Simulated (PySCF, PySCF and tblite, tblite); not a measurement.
# C6H10F2: a path driven as ring inversion, and NMR exchange

Aim: the barrier and rate of ring inversion in C6H10F2 (`F[C@@H]1CCCC[C@H]1F`), and what it does to NMR lines.

Computed with tblite 0.8.0 (tight binding) and PySCF 2.14.0 (DFT, with response routines of our own); each step states its level. Atoms count from 0 throughout.

### Step 1. The starting structure

18 atoms, charge 0, multiplicity 1; geometry from: force field or distance geometry start.

Bonds of the start (Å): C1–C2 1.52, C1–C6 1.53, C1–H8 1.08, C2–C3 1.51, C2–H10 1.10, C2–H9 1.10, C3–C4 1.52, C3–H11 1.11, C3–H12 1.09, C4–C5 1.52, C4–H13 1.11, C4–H14 1.09, C5–C6 1.52, C5–H15 1.09, C5–H16 1.10, C6–F7 1.36, C6–H17 1.09, F0–C1 1.38.

### Step 2. GFN2-xTB relaxation, start minimum

The job: settings as JSON, then the geometry in Å.

```
{"job": {"xc": "GFN2-xTB", "basis": "xTB", "kind": "relax"}, "charge": 0, "multiplicity": 1}
F     -0.644100     0.479600     2.062400
C     -0.742700     0.999300     0.792000
C     -1.467400    -0.012700    -0.073200
C     -0.664900    -1.278800    -0.287500
C      0.729800    -0.986300    -0.811300
C      1.470700     0.006600     0.069700
C      0.669600     1.285500     0.288500
F      0.585500     1.950300    -0.892200
H     -1.309900     1.920100     0.861900
H     -1.696800     0.442600    -1.047200
H     -2.437800    -0.269400     0.386000
H     -0.582200    -1.823700     0.677000
H     -1.196600    -1.950900    -0.961100
H      0.653100    -0.575900    -1.835800
H      1.302700    -1.905600    -0.893300
H      2.431500     0.256800    -0.384500
H      1.693300    -0.459500     1.042400
H      1.197500     1.928300     0.994600
```

Launch:

```sh
$ OMP_NUM_THREADS=1 python ens_run.py task.json out
```

One launch serves the whole session.

The log of the run:

```text
step      E/eV     max force
  0    -746.56202    1.079
  1    -746.60825    0.269
  2    -746.61493    0.149
  3    -746.61919    0.105
  4    -746.62100    0.095
  5    -746.62286    0.072
  6    -746.62381    0.071
  7    -746.62474    0.079
  8    -746.62572    0.078
  9    -746.62686    0.071
 10    -746.62792    0.081
 11    -746.62888    0.080
 12    -746.62977    0.058
 13    -746.63056    0.055
 14    -746.63118    0.050
 15    -746.63170    0.061
 16    -746.63223    0.057
 17    -746.63278    0.050
 18    -746.63318    0.040
 19    -746.63337    0.026
 20    -746.63348    0.024
 21    -746.63358    0.024
 22    -746.63369    0.032
 23    -746.63382    0.031
 24    -746.63394    0.023
 25    -746.63405    0.021
 26    -746.63412    0.015
 27    -746.63416    0.015
 28    -746.63419    0.013
 29    -746.63423    0.011
 30    -746.63426    0.010
 31    -746.63428    0.010
 32    -746.63430    0.009
 33    -746.63431    0.009
 34    -746.63432    0.007
 35    -746.63434    0.009
 36    -746.63435    0.010
 37    -746.63438    0.014
 38    -746.63442    0.019
 39    -746.63446    0.019
 40    -746.63449    0.010
 41    -746.63451    0.009
 42    -746.63452    0.009
 43    -746.63453    0.010
 44    -746.63454    0.009
 45    -746.63455    0.004
 46    -746.63455    0.002
```

The energy fell by 0.073 eV, and the atoms moved 0.05 Å (root mean square).

### Step 3. Relaxed scan, ring torsion 3 driven

The job: settings as JSON, then the geometry in Å.

```
{"job": {"xc": "GFN2-xTB", "basis": "xTB", "coordinate": [["t", [3, 4, 5, 6], 1.0]], "kind": "drive"}, "charge": 0, "multiplicity": 1}
F     -0.659923     0.508898     2.080274
C     -0.746692     0.983172     0.785273
C     -1.471354    -0.027912    -0.094469
C     -0.649481    -1.304450    -0.253513
C      0.716352    -0.977491    -0.848068
C      1.471684    -0.019583     0.069631
C      0.679004     1.261958     0.294641
F      0.585067     1.975642    -0.884889
H     -1.307279     1.925625     0.843437
H     -1.634675     0.436965    -1.068095
H     -2.441346    -0.251387     0.352666
H     -0.520977    -1.773078     0.724441
H     -1.184093    -2.003808    -0.897921
H      0.588135    -0.511377    -1.827296
H      1.298845    -1.890455    -0.979677
H      2.441188     0.237100    -0.360412
H      1.634479    -0.483349     1.043905
H      1.192305     1.919848     1.008414
```

The log of the run:

```text
point  coordinate     E/eV
  0    -44.200     -746.58322
  1    -30.100     -746.46695
  2    -15.500     -746.33662
  3      0.500     -746.38240
  4     14.800     -746.43116
  5     29.100     -746.46509
  6     43.200     -746.46241
  7     58.100     -746.45221
```

The highest point is number 2, 5.7 kcal/mol above the first.

### Step 4. Relaxed scan, ring torsion 0 driven

The job: settings as JSON, then the geometry in Å.

```
{"job": {"xc": "GFN2-xTB", "basis": "xTB", "coordinate": [["t", [6, 1, 2, 3], 1.0]], "kind": "drive"}, "charge": 0, "multiplicity": 1}
F     -0.691812     0.197987     2.059286
C     -0.674313     0.899882     0.868502
C     -1.418518     0.116733    -0.203374
C     -0.765850    -1.248909    -0.458974
C      0.750422    -1.208682    -0.231857
C      1.310293     0.173342    -0.551236
C      0.787585     1.170351     0.479380
F      0.870727     2.452251    -0.032204
H     -1.169272     1.857132     1.076712
H     -1.409713     0.726004    -1.107947
H     -2.456657    -0.016702     0.102520
H     -1.204081    -1.992608     0.206804
H     -0.983254    -1.552736    -1.483964
H      1.238637    -1.961728    -0.850558
H      0.973422    -1.440129     0.811427
H      0.990135     0.492219    -1.544785
H      2.400595     0.166797    -0.535847
H      1.398964     1.165925     1.390546
```

The log of the run:

```text
point  coordinate     E/eV
  0     46.600     -746.43568
  1     32.400     -746.36753
  2     18.000     -746.31360
  3      3.300     -746.31052
  4    -11.400     -746.36786
  5    -25.800     -746.46223
  6    -39.800     -746.55299
  7    -53.300     -746.60360
```

The highest point is number 3, 2.9 kcal/mol above the first.

### Step 5. Nudged elastic band, leg 1

The job: settings as JSON, then the geometry in Å.

```
{"job": {"xc": "GFN2-xTB", "basis": "xTB", "kind": "neb"}, "charge": 0, "multiplicity": 1}
F     -0.659923     0.508898     2.080274
C     -0.746692     0.983172     0.785273
C     -1.471354    -0.027912    -0.094469
C     -0.649481    -1.304450    -0.253513
C      0.716352    -0.977491    -0.848068
C      1.471684    -0.019583     0.069631
C      0.679004     1.261958     0.294641
F      0.585067     1.975642    -0.884889
H     -1.307279     1.925625     0.843437
H     -1.634675     0.436965    -1.068095
H     -2.441346    -0.251387     0.352666
H     -0.520977    -1.773078     0.724441
H     -1.184093    -2.003808    -0.897921
H      0.588135    -0.511377    -1.827296
H      1.298845    -1.890455    -0.979677
H      2.441188     0.237100    -0.360412
H      1.634479    -0.483349     1.043905
H      1.192305     1.919848     1.008414
```

The log of the run:

```text
image   E - E0 / eV
  0       0.0000
  1       0.0912
  2       0.2625
  3       0.3430
  4       0.2472
  5       0.1812
  6       0.1651
```

The highest point is number 3, 7.9 kcal/mol above the first.

### Step 6. Saddle search, leg 1

The job: settings as JSON, then the geometry in Å.

```
{"job": {"xc": "GFN2-xTB", "basis": "xTB", "kind": "saddle"}, "charge": 0, "multiplicity": 1}
F     -1.051661     0.520039     2.025462
C     -0.819012     0.988214     0.742928
C     -1.434727     0.017515    -0.249156
C     -0.688767    -1.306230    -0.146529
C      0.725914    -1.158248    -0.698594
C      1.452044     0.141429    -0.291305
C      0.695030     1.170372     0.566507
F      0.888400     2.417037    -0.013331
H     -1.294477     1.976409     0.699593
H     -1.350724     0.435810    -1.252752
H     -2.490529    -0.112665    -0.008382
H     -0.663166    -1.611134     0.901065
H     -1.212567    -2.081075    -0.707848
H      0.671490    -1.194990    -1.788187
H      1.319454    -2.015583    -0.378685
H      1.740999     0.674549    -1.198867
H      2.374861    -0.111870     0.230607
H      1.137439     1.250421     1.567474
```

The log of the run:

```text
step      E/eV     max force
  0    -746.29157   0.0192
  1    -746.29974   0.0500
  2    -746.29514   0.0192
  3    -746.29957   0.0322
  4    -746.30342   0.0366
  5    -746.30665   0.0361
  6    -746.31010   0.0366
  7    -746.31215   0.0710
  8    -746.31121   0.0093
  9    -746.31235   0.0212
 10    -746.31318   0.0252
 11    -746.31376   0.0133
 12    -746.31408   0.0416
 13    -746.31398   0.0046
 14    -746.31415   0.0139
 15    -746.31422   0.0137
 16    -746.31424   0.0010
lowest wavenumbers (cm-1): -128.3 31.4 249.0 299.0 345.4 398.7
```

Point group C1; 1 imaginary mode, 128i cm⁻¹, carried by C5, F7, H15, H16. Steps downhill from it reached both ends.

### Step 7. Nudged elastic band, leg 2

The job: settings as JSON, then the geometry in Å.

```
{"job": {"xc": "GFN2-xTB", "basis": "xTB", "kind": "neb"}, "charge": 0, "multiplicity": 1}
F     -1.321579     0.920589     1.903244
C     -0.797847     1.083147     0.631872
C     -1.401344     0.018112    -0.281364
C     -0.648492    -1.297455    -0.107884
C      0.798219    -1.169141    -0.605258
C      1.303890     0.273878    -0.513854
C      0.729981     0.975351     0.709715
F      1.272883     2.244376     0.794668
H     -1.082260     2.095487     0.320297
H     -1.354588     0.351564    -1.317905
H     -2.450609    -0.104742    -0.009505
H     -0.659549    -1.557798     0.951913
H     -1.159562    -2.094689    -0.648088
H      0.867725    -1.494686    -1.643987
H      1.441149    -1.822959    -0.014548
H      1.011260     0.843371    -1.397965
H      2.392745     0.295387    -0.455652
H      1.015427     0.463019     1.636589
```

The log of the run:

```text
image   E - E0 / eV
  0       0.0000
  1       0.0043
  2       0.0124
  3       0.0229
  4       0.0203
  5       0.0085
  6      -0.0010
```

The highest point is number 3, 0.5 kcal/mol above the first.

### Step 8. Saddle search, leg 2

The job: settings as JSON, then the geometry in Å.

```
{"job": {"xc": "GFN2-xTB", "basis": "xTB", "kind": "saddle"}, "charge": 0, "multiplicity": 1}
F     -1.141497     0.693380     2.008066
C     -0.759557     1.036059     0.722629
C     -1.399185     0.060230    -0.261064
C     -0.704397    -1.301359    -0.239913
C      0.817729    -1.193319    -0.453950
C      1.281129     0.256913    -0.557359
C      0.773457     1.040284     0.643838
F      1.222394     2.346305     0.562425
H     -1.133412     2.055322     0.563471
H     -1.366052     0.494040    -1.260341
H     -2.447702    -0.063212     0.015513
H     -0.908351    -1.774032     0.721363
H     -1.149933    -1.928167    -1.013328
H      1.115850    -1.721422    -1.359935
H      1.338492    -1.663184     0.382215
H      0.904432     0.721993    -1.469440
H      2.370585     0.304046    -0.581211
H      1.186017     0.636121     1.577022
```

The log of the run:

```text
step      E/eV     max force
  0    -746.44658   0.0336
  1    -746.44963   0.0837
  2    -746.44838   0.0257
  3    -746.44981   0.0390
  4    -746.44977   0.0565
  5    -746.44928   0.0307
  6    -746.44929   0.0145
  7    -746.44928   0.0037
lowest wavenumbers (cm-1): -55.4 140.1 196.9 306.6 334.8 404.6
```

Point group C1; 1 imaginary mode, 55i cm⁻¹, carried by F0, C4, F7, C3. Steps downhill from it reached both ends.

### Step 9. Nudged elastic band, leg 3

The job: settings as JSON, then the geometry in Å.

```
{"job": {"xc": "GFN2-xTB", "basis": "xTB", "kind": "neb"}, "charge": 0, "multiplicity": 1}
F     -0.691812     0.197987     2.059286
C     -0.674313     0.899882     0.868502
C     -1.418518     0.116733    -0.203374
C     -0.765850    -1.248909    -0.458974
C      0.750422    -1.208682    -0.231857
C      1.310293     0.173342    -0.551236
C      0.787585     1.170351     0.479380
F      0.870727     2.452251    -0.032204
H     -1.169272     1.857132     1.076712
H     -1.409713     0.726004    -1.107947
H     -2.456657    -0.016702     0.102520
H     -1.204081    -1.992608     0.206804
H     -0.983254    -1.552736    -1.483964
H      1.238637    -1.961728    -0.850558
H      0.973422    -1.440129     0.811427
H      0.990135     0.492219    -1.544785
H      2.400595     0.166797    -0.535847
H      1.398964     1.165925     1.390546
```

The log of the run:

```text
image   E - E0 / eV
  0       0.0000
  1       0.0589
  2       0.1513
  3       0.1534
  4       0.0433
  5      -0.0834
  6      -0.1355
```

The highest point is number 3, 3.5 kcal/mol above the first.

### Step 10. Saddle search, leg 3

The job: settings as JSON, then the geometry in Å.

```
{"job": {"xc": "GFN2-xTB", "basis": "xTB", "kind": "saddle"}, "charge": 0, "multiplicity": 1}
F     -0.997044     1.148873     2.024340
C     -0.694880     1.098734     0.668748
C     -1.488895    -0.074795     0.062689
C     -0.709526    -1.204202    -0.633180
C      0.769630    -1.232839    -0.274420
C      1.361499     0.147342    -0.520321
C      0.835158     1.089425     0.547329
F      1.262115     2.377071     0.268952
H     -1.054896     2.052352     0.265113
H     -2.213855     0.328172    -0.645176
H     -2.060060    -0.493464     0.892066
H     -1.168447    -2.160558    -0.377936
H     -0.794662    -1.085241    -1.714735
H      1.281289    -1.976648    -0.885998
H      0.902742    -1.507340     0.773571
H      1.060033     0.519294    -1.501816
H      2.451116     0.131457    -0.478338
H      1.258683     0.842368     1.529111
```

The log of the run:

```text
step      E/eV     max force
  0    -746.31712   0.0521
  1    -746.31466   0.0894
  2    -746.31418   0.1889
  3    -746.31479   0.0411
  4    -746.31559   0.0556
  5    -746.31822   0.0546
  6    -746.32222   0.0368
  7    -746.32582   0.0987
  8    -746.32401   0.0115
  9    -746.32621   0.0313
 10    -746.32494   0.0116
 11    -746.32618   0.0093
 12    -746.32777   0.0193
 13    -746.32927   0.0213
 14    -746.33068   0.0203
 15    -746.33248   0.0333
 16    -746.33429   0.0189
 17    -746.33632   0.0625
 18    -746.33526   0.0075
 19    -746.33651   0.0193
 20    -746.33772   0.0191
 21    -746.33889   0.0112
 22    -746.34027   0.0315
 23    -746.33951   0.0059
 24    -746.34032   0.0109
 25    -746.34106   0.0127
 26    -746.34174   0.0071
 27    -746.34250   0.0206
 28    -746.34309   0.0241
 29    -746.34348   0.0257
 30    -746.34366   0.0155
 31    -746.34371   0.0024
lowest wavenumbers (cm-1): -79.2 45.8 295.7 305.4 346.5 419.7
```

Point group C2; 1 imaginary mode, 79i cm⁻¹, carried by F0, F7, C2, C5. It was not shown to link both ends.

### Step 11. Saddle search, leg 3

The job: settings as JSON, then the geometry in Å.

```
{"job": {"xc": "GFN2-xTB", "basis": "xTB", "kind": "saddle"}, "charge": 0, "multiplicity": 1}
F     -0.990614     1.120338     2.033619
C     -0.693416     1.094337     0.677618
C     -1.490247    -0.063987     0.047557
C     -0.711714    -1.210498    -0.623093
C      0.769369    -1.232578    -0.268945
C      1.358698     0.147276    -0.524530
C      0.835465     1.092081     0.542231
F      1.256814     2.380241     0.261360
H     -1.057038     2.054193     0.289005
H     -2.190916     0.355340    -0.674559
H     -2.085882    -0.473826     0.865608
H     -1.168711    -2.161567    -0.346604
H     -0.796793    -1.112728    -1.707801
H      1.276664    -1.980328    -0.879494
H      0.911175    -1.500533     0.780025
H      1.058477     0.514840    -1.507754
H      2.448340     0.134314    -0.483205
H      1.270328     0.843085     1.518963
```

The log of the run:

```text
step      E/eV     max force
  0    -746.31052   0.1534
  1    -746.31111   0.0856
  2    -746.31453   0.1674
  3    -746.31233   0.0389
  4    -746.31539   0.0425
  5    -746.31858   0.0422
  6    -746.32145   0.0182
  7    -746.32470   0.0605
  8    -746.32291   0.0105
  9    -746.32476   0.0197
 10    -746.32648   0.0215
 11    -746.32808   0.0126
 12    -746.33007   0.0366
 13    -746.32893   0.0073
 14    -746.33006   0.0132
 15    -746.33114   0.0132
 16    -746.33219   0.0081
 17    -746.33356   0.0213
 18    -746.33489   0.0224
 19    -746.33617   0.0199
 20    -746.33781   0.0336
 21    -746.33946   0.0191
 22    -746.34097   0.0631
 23    -746.34030   0.0082
 24    -746.34129   0.0202
 25    -746.34215   0.0242
 26    -746.34288   0.0132
 27    -746.34336   0.0410
 28    -746.34320   0.0047
 29    -746.34349   0.0126
 30    -746.34366   0.0153
 31    -746.34371   0.0024
lowest wavenumbers (cm-1): -79.2 45.8 295.7 305.4 346.5 419.7
```

Point group C2; 1 imaginary mode, 79i cm⁻¹, carried by F0, F7, C2, C5. It was not shown to link both ends.

### Step 12. Shieldings, start: BP86/pcSseg-1 in chloroform

The job: settings as JSON, then the geometry in Å.

```
{"job": {"kind": "nmr", "xc": "BP86", "basis": "pcSseg-1", "solvent": "chloroform", "pop": false}, "charge": 0, "multiplicity": 1}
F     -0.659923     0.508898     2.080274
C     -0.746692     0.983172     0.785273
C     -1.471354    -0.027912    -0.094469
C     -0.649481    -1.304450    -0.253513
C      0.716352    -0.977491    -0.848068
C      1.471684    -0.019583     0.069631
C      0.679004     1.261958     0.294641
F      0.585067     1.975642    -0.884889
H     -1.307279     1.925625     0.843437
H     -1.634675     0.436965    -1.068095
H     -2.441346    -0.251387     0.352666
H     -0.520977    -1.773078     0.724441
H     -1.184093    -2.003808    -0.897921
H      0.588135    -0.511377    -1.827296
H      1.298845    -1.890455    -0.979677
H      2.441188     0.237100    -0.360412
H      1.634479    -0.483349     1.043905
H      1.192305     1.919848     1.008414
```

The log of the run:

```text
coarse grid: 14888 points
cycle   1  E = -434.1114964630  dE =  7.131e-01  |g| = 7.537e-01  |ddm| = 3.713e+00
cycle   2  E = -433.9428473015  dE =  1.686e-01  |g| = 1.239e+00  |ddm| = 1.530e+00
cycle   3  E = -434.2208241581  dE = -2.780e-01  |g| = 1.140e-01  |ddm| = 9.865e-01
cycle   4  E = -434.2228376991  dE = -2.014e-03  |g| = 5.515e-02  |ddm| = 1.159e-01
cycle   5  E = -434.2234685678  dE = -6.309e-04  |g| = 7.832e-03  |ddm| = 4.977e-02
cycle   6  E = -434.2234805819  dE = -1.201e-05  |g| = 2.417e-03  |ddm| = 9.098e-03
cycle   7  E = -434.2234818809  dE = -1.299e-06  |g| = 6.292e-04  |ddm| = 2.333e-03
final grid: 144176 points
cycle   8  E = -434.3081879870  dE = -1.042e-04  |g| = 7.099e-03  |ddm| = 4.610e-02
cycle   9  E = -434.3081647453  dE =  2.324e-05  |g| = 1.246e-02  |ddm| = 1.579e-02
cycle  10  E = -434.3082001075  dE = -3.536e-05  |g| = 1.313e-03  |ddm| = 1.009e-02
cycle  11  E = -434.3082003439  dE = -2.363e-07  |g| = 4.878e-04  |ddm| = 1.322e-03
cycle  12  E = -434.3082003811  dE = -3.729e-08  |g| = 6.427e-05  |ddm| = 3.724e-04
cycle  13  E = -434.3082003819  dE = -7.956e-10  |g| = 2.483e-05  |ddm| = 7.424e-05
converged SCF energy = -434.3082003819

GIAO shielding tensors (ppm)
atom      isotropic    diamagn.    paramagn.     s11        s22        s33       span
  0 F      387.362     475.748     -88.386    331.474    406.820    423.793     92.319
  1 C       87.731     244.590    -156.860     52.734     68.316    142.142     89.408
  2 C      149.647     249.128     -99.480    141.530    150.336    157.075     15.545
  3 C      157.594     247.539     -89.945    148.804    155.034    168.945     20.141
  4 C      157.615     247.540     -89.926    148.835    155.072    168.938     20.103
  5 C      149.641     249.137     -99.496    141.482    150.324    157.116     15.634
  6 C       87.738     244.583    -156.845     52.727     68.317    142.169     89.441
  7 F      387.405     475.735     -88.331    331.579    406.851    423.784     92.205
  8 H       26.492      29.128      -2.636     23.021     26.560     29.894      6.873
  9 H       29.816      30.711      -0.895     27.048     27.805     34.595      7.547
 10 H       29.593      29.177       0.417     25.301     27.458     36.021     10.720
 11 H       29.974      30.682      -0.708     26.647     28.473     34.803      8.156
 12 H       30.097      29.267       0.830     25.118     27.994     37.179     12.061
 13 H       29.975      30.677      -0.702     26.647     28.469     34.808      8.160
 14 H       30.098      29.269       0.828     25.119     27.994     37.180     12.061
 15 H       29.593      29.179       0.414     25.300     27.458     36.020     10.720
 16 H       29.816      30.720      -0.903     27.049     27.808     34.592      7.543
 17 H       26.494      29.130      -2.636     23.023     26.563     29.895      6.872
```

It took 30 s on 1 thread of Intel Xeon Platinum 8175M at 2.50GHz, shared host; peak memory 0.87 GiB.

This run: HOMO -7.07 eV, LUMO 0.85 eV; dipole 0.84 D.

(Continued in part 2 of 2.)
